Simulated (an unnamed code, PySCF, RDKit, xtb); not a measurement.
# ZrCNOF3: which of the isomers drawn lies lowest?

A sample of isomers of ZrCNOF3 is drawn. Aim: find which of them has the lowest free energy at 298.15 K, then its properties. The sample is small against all isomers, and the most stable one of this formula need not be in it. One structure proposed beforehand is put among the starts (marked given), to see whether the search confirms or beats it.

The funnel: GFN2-xTB relaxations, single points with a density functional, relaxations at PBE0-D4/def2-SVP, harmonic vibrations (at GFN2-xTB), and a last energy at a higher level. All values are calculated.

1 further run of the same task is left out (set aside as unsound or not needed).

### Step 1. Candidates

Isomers were drawn by moving bonds and hydrogen atoms under normal valences; this is a sample, not all of them. O–O, O–halogen and N–halogen bonds and N–N–N chains are not drawn. That gives 1 candidate.

```
label                    SMILES     spin
 c272  O=C=[N][Zr]([F])([F])[F]  singlet
```

Candidates are built by distance geometry, with a force field where one applies, in up to four conformers (letters a to d). 3 more come from a given structure, shaken or with two atoms exchanged.

### Step 2. Cheap relaxation of all starts

All 5 starts are relaxed the same way. One of them, c647 (given structure shaken), in full:

Input file start.xyz:

```xyz
7
c647
C      1.081260    -1.511675     0.743250
F      0.912023     1.774260    -1.392054
F     -1.956787     1.116088     0.100774
F     -1.007389     0.706482    -1.904662
N      1.112039    -0.752674     0.756548
O      1.009061    -1.889545     1.861962
Zr    -0.506747     0.751588    -0.391909
```

Command:

```bash
$ xtb start.xyz --gfn 2 --opt
```

Log (excerpt; [...] marks lines left out):

```text
* xtb version 6.7.1
[...]
          :  # basis functions                  34          :
[...]
          :  # electrons                        40          :
[...]
          :  Hamiltonian                  GFN2-xTB          :
[...]
          :  net charge                          0          :
          :  unpaired electrons                  0          :
[...]
   *** convergence criteria satisfied after 17 iterations ***
[...]
   *** GEOMETRY OPTIMIZATION CONVERGED AFTER 37 ITERATIONS ***
[...]
   *** convergence criteria satisfied after 3 iterations ***
[...]
         ::                     SUMMARY                     ::
         :::::::::::::::::::::::::::::::::::::::::::::::::::::
         :: total energy             -25.291892333070 Eh    ::
         :: gradient norm              0.000848577301 Eh/a0 ::
         :: HOMO-LUMO gap              4.106734830394 eV    ::
         ::.................................................::
         :: SCC energy               -25.461556602284 Eh    ::
         :: -> isotropic ES            0.100692434005 Eh    ::
         :: -> anisotropic ES          0.002880377205 Eh    ::
         :: -> anisotropic XC          0.003300475245 Eh    ::
         :: -> dispersion             -0.003330712074 Eh    ::
         :: repulsion energy           0.169664269214 Eh    ::
         :: add. restraining           0.000000000000 Eh    ::
         :: total charge               0.000000000000 e     ::
         :::::::::::::::::::::::::::::::::::::::::::::::::::::
[...]
        20        2.0000           -0.4659644             -12.6795 (HOMO)
        21                         -0.3150446              -8.5728 (LUMO)
[...]
     #   Z          covCN         q      C6AA      α(0)
     1   6          1.837     0.349    23.456     7.824
     2   9          0.641    -0.401    13.566     4.347
     3   9          0.641    -0.401    13.567     4.347
     4   9          0.641    -0.401    13.566     4.347
     5   7          1.660    -0.378    30.482     8.149
     6   8          0.856    -0.257    19.028     5.848
     7  40          2.743     1.490    96.000    23.560
[...]
     #   Z sym  total        # sym  WBO       # sym  WBO       # sym  WBO
 ---------------------------------------------------------------------------
     1   6      3.952 --     5      1.977     6      1.885
     2   9      1.034 --     7      0.935
     3   9      1.034 --     7      0.935
     4   9      1.034 --     7      0.935
     5   7      3.348 --     1      1.977     7      0.880     6      0.388
     6   8      2.331 --     1      1.885     5      0.388
     7  40      3.820 --     4      0.935     2      0.935     3      0.935
                             5      0.880
 ---------------------------------------------------------------------------
[...]
molecular dipole:
                 x           y           z       tot (Debye)
 q only:        0.041      -0.061       0.051
   full:       -0.054       0.098      -0.073       0.340
molecular quadrupole (traceless):
[...]
          | TOTAL ENERGY              -25.291892333070 Eh   |
          | GRADIENT NORM               0.000848577301 Eh/α |
          | HOMO-LUMO GAP               4.106734830394 eV   |
           -------------------------------------------------
[...]
```

### Step 3. The minima found

3 of the 5 relaxations converged; 2 ended on a minimum already found. 1 distinct structure remains:

```
label  start              SMILES after     spin  energy (kcal/mol)
c272a  given  O=C=[N][Zr]([F])([F])[F]  singlet                0.0
```

### Step 4. Single points on the low minima

A choice of the minima (the low ones first, few conformers of a pattern, up to a cap) and the lowest that fell apart get a single point at r2SCAN-D4/def2-SVP on the tight-binding geometry, and one at HF/STO-3G for comparison. The lowest singlets are also tried as triplets at the same geometry (label ending in t). The first, c272a:

Input file input.yaml:

```yaml
crystal:
  periodic: [false, false, false]
  atoms:
    - {symbol: C, position_ang: [1.132120, -1.404000, 1.141800]}
    - {symbol: F, position_ang: [0.523430, 1.959200, -1.404130]}
    - {symbol: F, position_ang: [-1.776960, 1.649950, 0.480970]}
    - {symbol: F, position_ang: [-1.548340, -0.137890, -1.904440]}
    - {symbol: "N", position_ang: [0.498600, -0.608580, 0.512010]}
    - {symbol: O, position_ang: [1.745710, -2.173570, 1.750560]}
    - {symbol: Zr, position_ang: [-0.574550, 0.714890, -0.576770]}
basis:
  gaussian:
    orbitals: def2-SVP
magnetization:
  spin_polarized: false
  initial_magnetization: 0
hamiltonian:
  xc: r2scan
  dispersion: d4
scf:
  lower_state_search: "off"
output:
  orbitals: {seedname: orbitals}
```

Command:

```bash
$ dft run input.yaml --threads 2 --pin off --max-ram 5220MiB --events-out events.jsonl --progress --plain --runs-dir runs
```

Log (excerpt; [...] marks lines left out):

```text
Warning: RAYON_NUM_THREADS=2 ignored (pool sized by the plan → 2); use --threads N
Functional definition: r2SCAN
  name "r2SCAN"
[...]
1195 factors; their error is unknown
[...]
mean field -13998.80481188 eV, -514.4465881059 hartree, gradient 2.9e-6 eV, S^2 0.000000; 0 other end points of the search recorded, 0 dependent functions left out
reference -13998.80484137 eV, -514.4465891897 hartree; 30, 30 occupied and 85, 85 virtual orbitals, 1195 factors
Total energy: -13998.84457002 eV, -514.4480491904 hartree
Checks for a lower state left out: stability, starts, cluster_reference, orbital_swaps, neighbouring_geometries, increment
```

It took 2.8 s on 2 threads of Arm Neoverse V1, shared host; peak memory 0.14 GiB.

Relative energies in kcal/mol, each column from its lowest structure that stays in one piece:

```
 label                    SMILES     spin  GFN2-xTB  HF/STO-3G  r2SCAN-D4/def2-SVP
 c272a  O=C=[N][Zr]([F])([F])[F]  singlet       0.0        0.0                 0.0
c272at  O=C=[N][Zr]([F])([F])[F]  triplet         –          –               136.7
```

### Step 5. Third filter: density-functional geometries

2 candidates are relaxed at PBE0-D4/def2-SVP (chosen among the lowest in one piece, with other spins of them). The first, c272a:

input.yaml, as its differences from that of step 4:

```diff
@@ -1 +1,3 @@
+basis:
+  gaussian: {orbitals: def2-SVP}
 crystal:
@@ -10,14 +12,4 @@
     - {symbol: Zr, position_ang: [-0.574550, 0.714890, -0.576770]}
-basis:
-  gaussian:
-    orbitals: def2-SVP
-magnetization:
-  spin_polarized: false
-  initial_magnetization: 0
-hamiltonian:
-  xc: r2scan
-  dispersion: d4
-scf:
-  lower_state_search: "off"
-output:
-  orbitals: {seedname: orbitals}
+hamiltonian: {xc: pbe0, dispersion: d4}
+scf: {lower_state_search: "off"}
+relax: {f_tol: 0.006}
```

Command:

```bash
$ dft run input.yaml --threads 2 --pin off --max-ram 5220MiB --events-out events.jsonl --progress --plain --runs-dir runs
```

Log (excerpt; [...] marks lines left out):

```text
Warning: RAYON_NUM_THREADS=2 ignored (pool sized by the plan → 2); use --threads N
[...]
Functional definition: PBE0
  name "PBE0"
[...]
1233 factors; integrals over basis functions are off by at most 2.9e-4 eV
[...]
mean field -13990.61729496 eV, -514.1457024089 hartree, gradient 5.8e-6 eV, S^2 0.000000; 0 other end points of the search recorded, 0 dependent functions left out
[...]
reference -13990.61735318 eV, -514.1457045484 hartree; 30, 30 occupied and 85, 85 virtual orbitals, 1233 factors
relax step   1: F+E_penalty+E_count = -13990.75421332 eV  Δ(F+E_penalty+E_count) = +0.000e0 eV  max|allowed force component| = 9.391e-1 eV/Å  Δτ_max = 0.0000 Å  (16 SCF iters, accepted)
[...]
relax step   3: F+E_penalty+E_count = -13990.85497819 eV  Δ(F+E_penalty+E_count) = -3.327e-3 eV  max|allowed force component| = 5.842e-2 eV/Å  Δτ_max = 0.0149 Å  (23 SCF iters, accepted)
[...]
relax step   4: F+E_penalty+E_count = -13990.85532670 eV  Δ(F+E_penalty+E_count) = -3.485e-4 eV  max|allowed force component| = 4.573e-3 eV/Å  Δτ_max = 0.0081 Å  (16 SCF iters, accepted)
Total energy: -13990.85538548 eV, -514.1544520741 hartree
Atom 0 at     1.128941    -1.399814     1.138705 Å, force     0.003698    -0.000417     0.001224 eV/Å
Atom 1 at     0.583110     1.974917    -1.410307 Å, force    -0.000757     0.000156    -0.000109 eV/Å
Atom 2 at    -1.794231     1.652560     0.542024 Å, force     0.000316    -0.000065    -0.000841 eV/Å
Atom 3 at    -1.562262    -0.190889    -1.930406 Å, force    -0.000507     0.000765    -0.000444 eV/Å
Atom 4 at     0.487219    -0.597105     0.497955 Å, force    -0.002376    -0.002542    -0.004573 eV/Å
Atom 5 at     1.745701    -2.170678     1.754159 Å, force    -0.002084     0.002174     0.000889 eV/Å
Atom 6 at    -0.588467     0.731009    -0.592129 Å, force     0.001711    -0.000071     0.003854 eV/Å
Dipole moment:    -0.033733     0.042328    -0.033338 e Å
Checks for a lower state left out: stability, starts, cluster_reference, orbital_swaps, neighbouring_geometries, increment
```

Wall time 12 s (2 threads of Arm Neoverse V1, shared host); peak memory 0.24 GiB.

Energy change by step (eV): 0.0000, -0.0974, -0.1008, -0.1011.

After the run. Bond lengths: C1–N5 1.211 Å, C1–O6 1.163 Å, F2–Zr7 1.895 Å, F3–Zr7 1.895 Å, F4–Zr7 1.895 Å, N5–Zr7 2.027 Å. Angles: C1–N5–Zr7 179.3°, N5–C1–O6 180.0°, F2–Zr7–F3 109.4°, F2–Zr7–F4 109.4°, F2–Zr7–N5 109.5°, F3–Zr7–F4 109.4°, F3–Zr7–N5 109.5°, F4–Zr7–N5 109.5°.

### Step 6. After refinement

```
 label     spin  r2SCAN-D4/def2-SVP (kcal/mol)  PBE0-D4/def2-SVP, relaxed (kcal/mol)     time
 c272a  singlet                            0.0                                   0.0     12 s
c272at  triplet                          136.7                                 110.9  4.5 min
```

c272a: Bond lengths: C1–N5 1.211 Å, C1–O6 1.163 Å, F2–Zr7 1.895 Å, F3–Zr7 1.895 Å, F4–Zr7 1.895 Å, N5–Zr7 2.027 Å. Angles: C1–N5–Zr7 179.3°, N5–C1–O6 180.0°, F2–Zr7–F3 109.4°, F2–Zr7–F4 109.4°, F2–Zr7–N5 109.5°, F3–Zr7–F4 109.4°, F3–Zr7–N5 109.5°, F4–Zr7–N5 109.5°.

c272at: Bond lengths: C1–N5 1.224 Å, C1–O6 1.164 Å, F2–Zr7 1.910 Å, F3–Zr7 1.909 Å, F4–Zr7 1.980 Å, N5–Zr7 2.340 Å. Angles: C1–N5–Zr7 152.9°, N5–C1–O6 177.9°, F2–Zr7–F3 112.9°, F2–Zr7–F4 108.4°, F2–Zr7–N5 148.3°, F3–Zr7–F4 132.8°, F3–Zr7–N5 89.9°, F4–Zr7–N5 64.1°.

### Step 7. Harmonic analysis of the finalists

The lowest few in one piece go on as finalists. In this search the thermal terms come from GFN2-xTB at its own nearest minimum. The first, c272a:

Input file start.xyz:

```xyz
7
c272a
C      1.128941    -1.399814     1.138705
F      0.583110     1.974917    -1.410307
F     -1.794231     1.652560     0.542024
F     -1.562262    -0.190889    -1.930406
N      0.487219    -0.597105     0.497955
O      1.745701    -2.170678     1.754159
Zr    -0.588467     0.731009    -0.592129
```

Command:

```bash
$ xtb start.xyz --gfn 2 --ohess tight
```

Log (excerpt; [...] marks lines left out):

```text
* xtb version 6.7.1
[...]
          :  # basis functions                  34          :
[...]
          :  # electrons                        40          :
[...]
          :  Hamiltonian                  GFN2-xTB          :
[...]
          :  net charge                          0          :
          :  unpaired electrons                  0          :
[...]
   *** convergence criteria satisfied after 12 iterations ***
[...]
   *** GEOMETRY OPTIMIZATION CONVERGED AFTER 7 ITERATIONS ***
[...]
   *** convergence criteria satisfied after 3 iterations ***
[...]
         ::                     SUMMARY                     ::
         :::::::::::::::::::::::::::::::::::::::::::::::::::::
         :: total energy             -25.291893397539 Eh    ::
         :: gradient norm              0.000079216240 Eh/a0 ::
         :: HOMO-LUMO gap              4.106229970801 eV    ::
         ::.................................................::
         :: SCC energy               -25.461354832782 Eh    ::
         :: -> isotropic ES            0.100696584407 Eh    ::
         :: -> anisotropic ES          0.002879878125 Eh    ::
         :: -> anisotropic XC          0.003303778082 Eh    ::
         :: -> dispersion             -0.003330562424 Eh    ::
         :: repulsion energy           0.169461435243 Eh    ::
         :: add. restraining           0.000000000000 Eh    ::
         :: total charge               0.000000000000 e     ::
         :::::::::::::::::::::::::::::::::::::::::::::::::::::
[...]
        20        2.0000           -0.4659515             -12.6792 (HOMO)
        21                         -0.3150503              -8.5730 (LUMO)
[...]
     #   Z          covCN         q      C6AA      α(0)
     1   6          1.837     0.349    23.457     7.824
     2   9          0.641    -0.401    13.567     4.347
     3   9          0.641    -0.401    13.566     4.347
     4   9          0.641    -0.401    13.567     4.347
     5   7          1.660    -0.378    30.482     8.149
     6   8          0.856    -0.257    19.026     5.848
     7  40          2.743     1.490    96.006    23.561
[...]
          | TOTAL ENERGY              -25.291893397539 Eh   |
          | TOTAL ENTHALPY            -25.264111202445 Eh   |
          | TOTAL FREE ENERGY         -25.308992679910 Eh   |
          | GRADIENT NORM               0.000079133234 Eh/α |
[...]
```

### Step 8. Zero-point energy and free-energy terms

As xtb prints them, at 298.15 K, with its own treatment of low modes:

```
 label                    SMILES     spin  lowest mode (cm⁻¹)  zero-point (kcal/mol)  G − E (kcal/mol)
 c272a  O=C=[N][Zr]([F])([F])[F]  singlet                  34                   11.1             -10.7
c272at  O=C=[N][Zr]([F])([F])[F]  triplet                  28                    9.7             -13.5
```

### Step 9. The final energy

Each finalist gets a single point at CCSD(T)/def2-SVP.

c272a, CCSD(T)/def2-SVP:

Input file input.yaml:

```yaml
crystal:
  periodic: [false, false, false]
  atoms:
    - {symbol: C, position_ang: [1.128941, -1.399814, 1.138705]}
    - {symbol: F, position_ang: [0.583110, 1.974917, -1.410307]}
    - {symbol: F, position_ang: [-1.794231, 1.652560, 0.542024]}
    - {symbol: F, position_ang: [-1.562262, -0.190889, -1.930406]}
    - {symbol: "N", position_ang: [0.487219, -0.597105, 0.497955]}
    - {symbol: O, position_ang: [1.745701, -2.170678, 1.754159]}
    - {symbol: Zr, position_ang: [-0.588467, 0.731009, -0.592129]}
basis:
  gaussian:
    orbitals: def2-SVP
correlation:
  method: ccsd_t
  frozen_orbitals: {C: 1, Zr: 0, O: 1, F: 1, "N": 1}
```

Command:

```bash
$ dft run input.yaml --threads 2 --pin off --max-ram 5220MiB --events-out events.jsonl --progress --plain --runs-dir runs
```

Log (excerpt; [...] marks lines left out):

```text
Warning: RAYON_NUM_THREADS=2 ignored (pool sized by the plan → 2); use --threads N
Functional definition: HF
  name "HF"
[...]
1122 factors; integrals over basis functions are off by at most 5.7e-4 eV
[...]
mean field -13931.78306835 eV, -511.9835844600 hartree, gradient 1.3e-6 eV, S^2 0.000000; 0 other end points of the search recorded, 0 dependent functions left out
6 core orbitals not correlated: weight in the atoms' cores, before any rotation towards them, 1.000 or more for the frozen orbitals, at most 0.000 for the correlated occupied ones
reference -13931.78306835 eV, -511.9835844600 hartree; 24, 24 occupied and 85, 85 virtual orbitals, 1122 factors
second order -34.23241201 eV of doubles, -0.00000000 eV of singles
cycle   1  -32.83663878 eV  change     1.4e0 eV  update   2.0e-1
[...]
cycle   9  -34.07731406 eV  change    3.4e-5 eV  update   3.9e-5
perturbative correction -1.07562617 eV, -0.0395285327 hartree
Total energy: -13966.93600858 eV, -513.2754311861 hartree
```

Run time: 36 s. Hardware: 2 threads of Arm Neoverse V1, shared host; peak memory 0.77 GiB.

### Step 10. c272a at MP2/def2-TZVPP

Input file input.yaml:

```yaml
basis:
  gaussian:
    orbitals: def2-TZVPP
crystal:
  periodic: [false, false, false]
  atoms:
    - symbol: C
      position_ang: [1.128941, -1.399814, 1.138705]
    - symbol: F
      position_ang: [0.583110, 1.974917, -1.410307]
    - symbol: F
      position_ang: [-1.794231, 1.652560, 0.542024]
    - symbol: F
      position_ang: [-1.562262, -0.190889, -1.930406]
    - symbol: "N"
      position_ang: [0.487219, -0.597105, 0.497955]
    - symbol: O
      position_ang: [1.745701, -2.170678, 1.754159]
    - symbol: Zr
      position_ang: [-0.588467, 0.731009, -0.592129]
correlation:
  method: mp2
  frozen_orbitals: {C: 1, Zr: 0, O: 1, F: 1, "N": 1}
```

Command:

```bash
$ dft run input.yaml --threads 2 --pin off --max-ram 5220MiB --events-out events.jsonl --progress --plain --runs-dir runs
```

Log:

```text
Warning: RAYON_NUM_THREADS=2 ignored (pool sized by the plan → 2); use --threads N
[... 2 set-up lines as earlier in the session ...]
  exchange = exact_x
  correlation = 0
1601 factors; integrals over basis functions are off by at most 6.9e-4 eV
mean field evaluation 1: about -13940.1654 eV, gradient 6.7e1 eV
mean field evaluation 2: about -13940.4231 eV, gradient 6.8e1 eV
mean field evaluation 4: about -13947.8636 eV, gradient 3.7e0 eV
mean field evaluation 8: about -13947.9396 eV, gradient 4.5e-1 eV
mean field evaluation 16: about -13947.9405 eV, gradient 1.1e-6 eV
mean field -13947.94046676 eV, -512.5773578999 hartree, gradient 1.1e-6 eV, S^2 0.000000; 0 other end points of the search recorded, 0 dependent functions left out
6 core orbitals not correlated: weight in the atoms' cores, before any rotation towards them, 1.000 or more for the frozen orbitals, at most 0.000 for the correlated occupied ones
reference -13947.94046676 eV, -512.5773578999 hartree; 24, 24 occupied and 212, 212 virtual orbitals, 1601 factors
second order -45.02624550 eV of doubles, -0.00000000 eV of singles
Total energy: -13992.96671226 eV, -514.2320419020 hartree
```

Wall time 6.6 s (2 threads of Arm Neoverse V1, shared host); peak memory 0.58 GiB.

### Step 11. c272at at CCSD(T)/def2-SVP

Input file input.yaml:

```yaml
crystal:
  periodic: [false, false, false]
  atoms:
    - {symbol: C, position_ang: [0.848215, -1.560215, 1.104874]}
    - {symbol: F, position_ang: [-0.195637, 2.392332, -2.040877]}
    - {symbol: F, position_ang: [-1.621598, 1.793864, 0.740931]}
    - {symbol: F, position_ang: [-0.217151, -0.695208, -1.388168]}
    - {symbol: "N", position_ang: [0.383384, -0.460593, 0.832928]}
    - {symbol: O, position_ang: [1.302972, -2.589898, 1.399830]}
    - {symbol: Zr, position_ang: [-0.500175, 1.119718, -0.649518]}
basis:
  gaussian: {orbitals: def2-SVP}
magnetization: {spin_polarized: true, initial_magnetization: 2}
correlation: {method: ccsd_t, frozen_orbitals: {C: 1, Zr: 0, O: 1, F: 1, "N": 1}}
scf: {omitted_lower_state_checks: [cluster_reference]}
```

Command:

```bash
$ dft run input.yaml --threads 2 --pin off --max-ram 5220MiB --events-out events.jsonl --progress --plain --runs-dir runs
```

Log (excerpt; [...] marks lines left out):

```text
Warning: RAYON_NUM_THREADS=2 ignored (pool sized by the plan → 2); use --threads N
[... 2 set-up lines as earlier in the session ...]
[...]
1124 factors; integrals over basis functions are off by at most 8.8e-4 eV
[...]
mean field -13927.75679687 eV, -511.8356217123 hartree, gradient 6.8e-6 eV, S^2 2.096706; 10 other end points of the search recorded, 0 dependent functions left out
6 core orbitals not correlated: weight in the atoms' cores, before any rotation towards them, 1.000 or more for the frozen orbitals, at most 0.000 for the correlated occupied ones
reference -13927.75679687 eV, -511.8356217123 hartree; 25, 23 occupied and 84, 86 virtual orbitals, 1124 factors
second order -32.75425218 eV of doubles, -0.00000000 eV of singles
cycle   1  -32.02562573 eV  change    7.3e-1 eV  update   1.9e-1
[...]
cycle  16  -33.34005285 eV  change   -1.1e-5 eV  update   3.7e-5
perturbative correction -0.98035618 eV, -0.0360274252 hartree
Total energy: -13962.07720590 eV, -513.0968734810 hartree
Checks for a lower state left out: cluster_reference
```

Run time: 3.4 min. Hardware: 2 threads of Arm Neoverse V1, shared host; peak memory 2 GiB.

(Part 1 of 2 ends here.)
